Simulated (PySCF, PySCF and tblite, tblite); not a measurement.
**C₃H₇FSe₂: a path driven as rotation about a bond, and NMR exchange**

Aim: the barrier and rate of rotation about a bond in C₃H₇FSe₂ (`CC[Se][Se]CF`), and what it does to NMR lines.

Programs: PySCF 2.14.0 with density-fitted response routines of our own, and tblite 0.8.0. All values are computed, except where a source is named. Atoms count from 0 throughout.

### Step 1. The starting structure

13 atoms, charge 0, multiplicity 1; geometry from: force field or distance geometry start.

Bonds of the start (Å): C0–C1 1.51, C0–H6 1.11, C0–H7 1.12, C0–H8 1.11, C1–H10 1.10, C1–H9 1.12, C1–Se2 1.96, C4–F5 1.38, C4–H11 1.11, C4–H12 1.11, Se2–Se3 2.38, Se3–C4 1.96.

### Step 2. GFN2-xTB relaxation, start minimum

The job: settings as JSON, then the geometry in Å.

```
{"job": {"xc": "GFN2-xTB", "basis": "xTB", "kind": "relax"}, "charge": 0, "multiplicity": 1}
C     -2.353700     0.232300     0.357800
C     -1.055300     0.098500    -0.406600
Se     0.229700     1.437300     0.215800
Se     1.875800     0.678900    -1.330700
C      2.725200    -0.430300     0.048400
F      1.890100    -1.477200     0.383900
H     -2.191400     0.097300     1.443300
H     -2.791100     1.246300     0.186600
H     -3.076300    -0.536800     0.006500
H     -0.635400    -0.919900    -0.218100
H     -1.235700     0.226100    -1.485800
H      3.672800    -0.838600    -0.359800
H      2.940800     0.186400     0.949000
```

On the command line:

```
OMP_NUM_THREADS=1 python ens_run.py task.json out
```

The driver reads the study from task.json and runs its stages one after another.

Output:

```text
step      E/eV     max force
  0    -573.72018    1.068
  1    -573.80338    0.788
  2    -573.85031    0.400
  3    -573.85905    0.290
  4    -573.86930    0.276
  5    -573.87466    0.298
  6    -573.88436    0.265
  7    -573.89138    0.195
  8    -573.89706    0.184
  9    -573.90102    0.172
 10    -573.90513    0.191
 11    -573.90973    0.192
 12    -573.91428    0.174
 13    -573.91720    0.121
 14    -573.91859    0.104
 15    -573.91946    0.076
 16    -573.92022    0.081
 17    -573.92068    0.046
 18    -573.92086    0.029
 19    -573.92095    0.026
 20    -573.92105    0.032
 21    -573.92122    0.044
 22    -573.92144    0.062
 23    -573.92169    0.058
 24    -573.92193    0.039
 25    -573.92216    0.048
 26    -573.92240    0.044
 27    -573.92264    0.059
 28    -573.92290    0.052
 29    -573.92321    0.057
 30    -573.92353    0.059
 31    -573.92380    0.038
 32    -573.92402    0.035
 33    -573.92423    0.041
 34    -573.92449    0.053
 35    -573.92475    0.046
 36    -573.92495    0.041
 37    -573.92512    0.035
 38    -573.92532    0.046
 39    -573.92557    0.058
 40    -573.92584    0.046
 41    -573.92604    0.036
 42    -573.92620    0.033
 43    -573.92633    0.029
 44    -573.92646    0.030
 45    -573.92656    0.027
 46    -573.92667    0.028
 47    -573.92681    0.032
 48    -573.92698    0.034
 49    -573.92715    0.031
 50    -573.92730    0.033
 51    -573.92742    0.029
 52    -573.92753    0.030
 53    -573.92764    0.025
 54    -573.92773    0.022
 55    -573.92783    0.022
 56    -573.92793    0.023
 57    -573.92802    0.019
 58    -573.92807    0.016
 59    -573.92811    0.018
 60    -573.92815    0.016
 61    -573.92820    0.016
 62    -573.92824    0.013
 63    -573.92826    0.012
 64    -573.92829    0.016
 65    -573.92833    0.017
 66    -573.92839    0.022
 67    -573.92846    0.027
 68    -573.92854    0.027
 69    -573.92863    0.031
 70    -573.92875    0.030
 71    -573.92884    0.017
 72    -573.92890    0.012
 73    -573.92892    0.011
 74    -573.92893    0.008
 75    -573.92893    0.006
 76    -573.92894    0.005
 77    -573.92894    0.005
 78    -573.92894    0.004
 79    -573.92895    0.004
 80    -573.92895    0.004
 81    -573.92895    0.005
 82    -573.92896    0.009
 83    -573.92897    0.012
 84    -573.92898    0.012
 85    -573.92901    0.016
 86    -573.92904    0.018
 87    -573.92909    0.017
 88    -573.92917    0.023
 89    -573.92926    0.028
 90    -573.92934    0.025
 91    -573.92940    0.017
 92    -573.92942    0.013
 93    -573.92944    0.011
 94    -573.92947    0.011
 95    -573.92949    0.007
 96    -573.92950    0.006
 97    -573.92950    0.006
 98    -573.92950    0.005
 99    -573.92951    0.006
100    -573.92951    0.008
101    -573.92952    0.007
102    -573.92952    0.005
103    -573.92953    0.005
104    -573.92953    0.005
105    -573.92954    0.007
106    -573.92954    0.006
107    -573.92954    0.003
108    -573.92955    0.003
109    -573.92955    0.004
110    -573.92955    0.005
111    -573.92955    0.005
112    -573.92956    0.005
113    -573.92956    0.007
114    -573.92957    0.008
115    -573.92958    0.010
116    -573.92960    0.014
117    -573.92963    0.015
118    -573.92966    0.012
119    -573.92968    0.008
120    -573.92968    0.005
121    -573.92968    0.004
122    -573.92969    0.004
123    -573.92969    0.006
124    -573.92969    0.006
125    -573.92970    0.004
126    -573.92970    0.002
```

Hardware: 1 thread of Arm Neoverse V2, shared host.

Gain 0.210 eV; displacement 0.21 Å root mean square.

### Step 3. Relaxed scan, rotation

The job: settings as JSON, then the geometry in Å.

```
{"job": {"xc": "GFN2-xTB", "basis": "xTB", "coordinate": [["t", [1, 2, 3, 4], 1.0]], "kind": "drive"}, "charge": 0, "multiplicity": 1}
C     -2.441758     0.287872     0.345771
C     -1.108086     0.040377    -0.326135
Se     0.189741     1.491416     0.122893
Se     1.943325     0.840526    -1.192931
C      2.820748    -0.466592     0.013724
F      2.105287    -1.619284     0.056527
H     -2.330134     0.310279     1.428274
H     -2.865958     1.237086     0.023166
H     -3.135372    -0.509521     0.085157
H     -0.662845    -0.898178     0.005174
H     -1.201138     0.034274    -1.412679
H      3.812449    -0.690847    -0.384746
H      2.869354    -0.056923     1.026063
```

Output:

```text
point  coordinate     E/eV
  0    -70.500     -573.90894
  1    -55.700     -573.85528
  2    -40.800     -573.77725
  3    -25.700     -573.69582
  4    -10.500     -573.62933
  5      5.000     -573.62825
  6     20.200     -573.65037
  7     35.400     -573.70502
  8     50.400     -573.76390
  9     65.300     -573.81219
 10     80.100     -573.84255
 11     94.800     -573.84971
```

The highest point is number 5, 6.5 kcal/mol above the first.

### Step 4. Nudged elastic band, leg 1

Changed since step 3:

```diff
@@ -1,2 +1,2 @@
-{"job": {"xc": "GFN2-xTB", "basis": "xTB", "coordinate": [["t", [1, 2, 3, 4], 1.0]], "kind": "drive"}, "charge": 0, "multiplicity": 1}
+{"job": {"xc": "GFN2-xTB", "basis": "xTB", "kind": "neb"}, "charge": 0, "multiplicity": 1}
 C     -2.441758     0.287872     0.345771
```

Output:

```text
image   E - E0 / eV
  0       0.0000
  1       0.0614
  2       0.2955
  3       0.2218
  4       0.1109
  5       0.0667
  6       0.0522
```

The highest point is number 2, 6.8 kcal/mol above the first.

### Step 5. Saddle search, leg 1

The job: settings as JSON, then the geometry in Å.

```
{"job": {"xc": "GFN2-xTB", "basis": "xTB", "kind": "saddle"}, "charge": 0, "multiplicity": 1}
C     -2.278482     0.237518     0.328289
C     -0.806481     0.069835     0.009041
Se     0.010720     1.863607    -0.268957
Se     2.291667     1.362077    -0.599922
C      2.417354    -0.553503    -0.166028
F      1.811651    -1.303205    -1.121477
H     -2.410313     0.850315     1.218376
H     -2.803778     0.712800    -0.497869
H     -2.723485    -0.739269     0.508679
H     -0.286837    -0.393675     0.848494
H     -0.656949    -0.522842    -0.893555
H      3.482379    -0.797768    -0.161172
H      1.952555    -0.785889     0.796100
```

Output:

```text
step      E/eV     max force
  0    -573.63417   0.0740
  1    -573.62579   0.0630
  2    -573.62352   0.1388
  3    -573.62496   0.0322
  4    -573.62518   0.0425
  5    -573.62698   0.0446
  6    -573.62829   0.0177
  7    -573.62865   0.0287
  8    -573.62871   0.0017
lowest wavenumbers (cm-1): -63.2 72.5 85.4 112.6 170.6 224.3
```

Hardware: 1 thread of Arm Neoverse V2, shared host.

Point group C1; 1 imaginary mode, 63i cm⁻¹, carried by Se2, Se3, F5, C1. Steps downhill from it reached both ends.

### Step 6. Shieldings, start: CAM-B3LYP/pcSseg-1

The job: settings as JSON, then the geometry in Å.

```
{"job": {"kind": "nmr", "xc": "CAM-B3LYP", "basis": "pcSseg-1", "pop": false}, "charge": 0, "multiplicity": 1}
C     -2.441758     0.287872     0.345771
C     -1.108086     0.040377    -0.326135
Se     0.189741     1.491416     0.122893
Se     1.943325     0.840526    -1.192931
C      2.820748    -0.466592     0.013724
F      2.105287    -1.619284     0.056527
H     -2.330134     0.310279     1.428274
H     -2.865958     1.237086     0.023166
H     -3.135372    -0.509521     0.085157
H     -0.662845    -0.898178     0.005174
H     -1.201138     0.034274    -1.412679
H      3.812449    -0.690847    -0.384746
H      2.869354    -0.056923     1.026063
```

Output:

```text
coarse grid: 52808 points
cycle   1  E = -5021.0397072609  dE = -1.465e+00  |g| = 1.089e+00  |ddm| = 3.374e+00
cycle   2  E = -5021.0336296863  dE =  6.078e-03  |g| = 8.574e-01  |ddm| = 7.082e-01
cycle   3  E = -5021.1103381740  dE = -7.671e-02  |g| = 2.093e-01  |ddm| = 4.900e-01
cycle   4  E = -5021.1166079044  dE = -6.270e-03  |g| = 4.704e-02  |ddm| = 1.140e-01
cycle   5  E = -5021.1168321534  dE = -2.242e-04  |g| = 5.260e-03  |ddm| = 2.770e-02
cycle   6  E = -5021.1168390119  dE = -6.858e-06  |g| = 2.018e-03  |ddm| = 9.130e-03
final grid: 108984 points
cycle   7  E = -5021.1168686309  dE = -3.520e-07  |g| = 2.013e-03  |ddm| = 3.759e-03
cycle   8  E = -5021.1168686114  dE =  1.953e-08  |g| = 2.159e-03  |ddm| = 3.338e-03
cycle   9  E = -5021.1168692012  dE = -5.898e-07  |g| = 9.526e-05  |ddm| = 1.705e-03
cycle  10  E = -5021.1168692038  dE = -2.666e-09  |g| = 3.168e-05  |ddm| = 1.348e-04
cycle  11  E = -5021.1168692043  dE = -4.975e-10  |g| = 1.225e-05  |ddm| = 7.279e-05
converged SCF energy = -5021.1168692043

GIAO shielding tensors (ppm)
atom      isotropic    diamagn.    paramagn.     s11        s22        s33       span
  0 C      169.959     244.637     -74.678    157.330    164.736    187.812     30.483
  1 C      140.899     247.538    -106.639     95.768    152.653    174.278     78.510
  2 Se    1405.468    2998.112   -1592.643   1077.081   1187.365   1951.959    874.878
  3 Se    1272.826    2998.092   -1725.266    985.173   1166.547   1666.758    681.585
  4 C       77.645     237.852    -160.207     33.395     84.409    115.131     81.736
  5 F      392.792     478.413     -85.621    343.441    362.619    472.316    128.875
  6 H       30.515      29.275       1.240     25.581     29.205     36.758     11.176
  7 H       30.494      28.411       2.084     25.638     29.019     36.827     11.189
  8 H       30.237      27.572       2.665     25.200     27.045     38.466     13.266
  9 H       28.430      31.773      -3.343     21.455     30.153     33.683     12.228
 10 H       28.822      30.844      -2.022     22.974     28.967     34.525     11.551
 11 H       25.627      26.538      -0.911     19.739     25.625     31.515     11.776
 12 H       25.846      27.870      -2.024     19.498     26.674     31.366     11.868
```

Run time: 34 s. Hardware: 1 thread of Arm Neoverse V2, shared host; peak memory 0.94 GiB.

This run: HOMO -7.89 eV, LUMO 0.05 eV; dipole 0.51 D.

(Continued in part 2 of 2.)
